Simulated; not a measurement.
# KH4: a trial structure relaxed, part 4 of 4

The task: take a trial cell of KH4 to zero force and stress.

DFT PBE, scalar-relativistic, plane waves, PAW.

### Step 6. Relaxing again on a mesh for the new cell

input.yaml reads:

```yaml
crystal:
  lattice:
    - [1.326588182, -3.9949041727, 0.0]
    - [1.326588182, 3.9949041727, 0.0]
    - [0.0, 0.0, 6.4552556059]
  atoms:
    - { symbol: K, position: [0.0, 0.0, 0.5] }
    - { symbol: H, position: [0.5, 0.0, 0.7229069046] }
    - { symbol: H, position: [0.0, 0.5, 0.2770930954] }
    - { symbol: H, position: [0.5, 0.0, 0.2770930954] }
    - { symbol: H, position: [0.0, 0.5, 0.7229069046] }
basis:
  ecutwfc: 420
kpoints:
  mp_grid: { grid: [14, 14, 6] }
hamiltonian:
  xc: pbe
scf:
  occupations: { method: gaussian, width: 0.1 }
output:
  forces: true
  stress: true
  eigenvalues: true
relax:
  adjacent_minimum: "off"
  f_tol: 0.01
  max_steps: 80
  cell: { stress_tol: 0.05 }
```

On the command line:

```sh
$ dft run input.yaml --threads 1 --pin off --max-ram 2560MiB --backend cpu --events-out ev --progress --plain --runs-dir out
```

Standard output, shortened:

```text
Warning: RAYON_NUM_THREADS=1 ignored (pool sized by the plan → 1); use --threads N
[...]
Pseudopotentials: kind: paw
Pseudopotential: K, paw, valence charge 9, recommended cutoff 420 eV (normal), K.paw
Pseudopotential: H, paw, valence charge 1, recommended cutoff 420 eV (normal), H.paw
Functional definition: PBE
[...]
Crystal: 5 atoms, lattice volume = 68.420 Å³
[...]
  cell:  # Å, volume = 68.4205 Å³
    - [1.326588182, -3.9949041727, 0.0]
    - [1.326588182, 3.9949041727, 0.0]
    - [0.0, 0.0, 6.4552556059]
  atoms:
    - { symbol: K, position: [0.0, 0.0, 0.49999999999999994] }
    - { symbol: H, position: [0.49999999999999994, 0.0, 0.7229069046] }
    - { symbol: H, position: [0.0, 0.49999999999999994, 0.2770930954] }
    - { symbol: H, position: [0.49999999999999994, 0.0, 0.2770930954] }
    - { symbol: H, position: [0.0, 0.49999999999999994, 0.7229069046] }
```

Run time: 17 s. Hardware: 1 thread of Intel Xeon at 2.60GHz (Ice Lake), shared host; peak memory 0.54 GiB.

The steps of the relaxation:

| step | energy from step 1 (eV/cell) | largest force component (eV/Å) | pressure (GPa) | volume (Å³) |
| --- | --- | --- | --- | --- |
| 1 | 0.0000 | 0.0014 | 0.00 | 68.42 |
| 2 | 0.0000 | 0.0014 | 0.00 | 68.42 |

Step 1 is the start. Step 2 repeats the geometry before it on a plane-wave basis chosen anew for that cell, so its energy need not be comparable with the rows above.

Lengths and angles in the start's conventional setting:

|  | before | after | change |
| --- | --- | --- | --- |
| a (Å) | 2.653 | 2.653 | 0.0 % |
| b (Å) | 7.990 | 7.990 | 0.0 % |
| c (Å) | 6.455 | 6.455 | 0.0 % |
| volume (Å³/atom) | 13.68 | 13.68 | 0.0 % |
| shortest distance (Å) | 1.327 | 1.327 | 0.0 % |
| space group (0.01 Å) | Cmmm | Cmmm | same |

The run keeps the 8 symmetry operations of the start, so it could not have lowered the symmetry.

### Step 7. Results

The summary covers parts 1 to 4. Changes of volume or cell count from the first structure of part 1.

| quantity | value |
| --- | --- |
| symmetry at the end (tolerance 0.05 Å) | space group Cmmm (No. 65) |
| conventional cell | a = 2.653 Å, b = 7.990 Å, c = 6.455 Å, α = 90.00°, β = 90.00°, γ = 90.00° |
| volume | 13.68 Å³/atom |
| energy over the elements (uncorrected; H, N, O, F and Cl as molecules) | +0.42 eV/atom |
| gap on the mesh | none (metal) |

In words: The space group Cmmm (No. 65) is kept, and the volume per atom shrinks by 16.3 % from the first guess. The formation energy is positive, so the separate elements lie lower. No finished test with a distortion of lower symmetry is shown, so the end may be a saddle point.
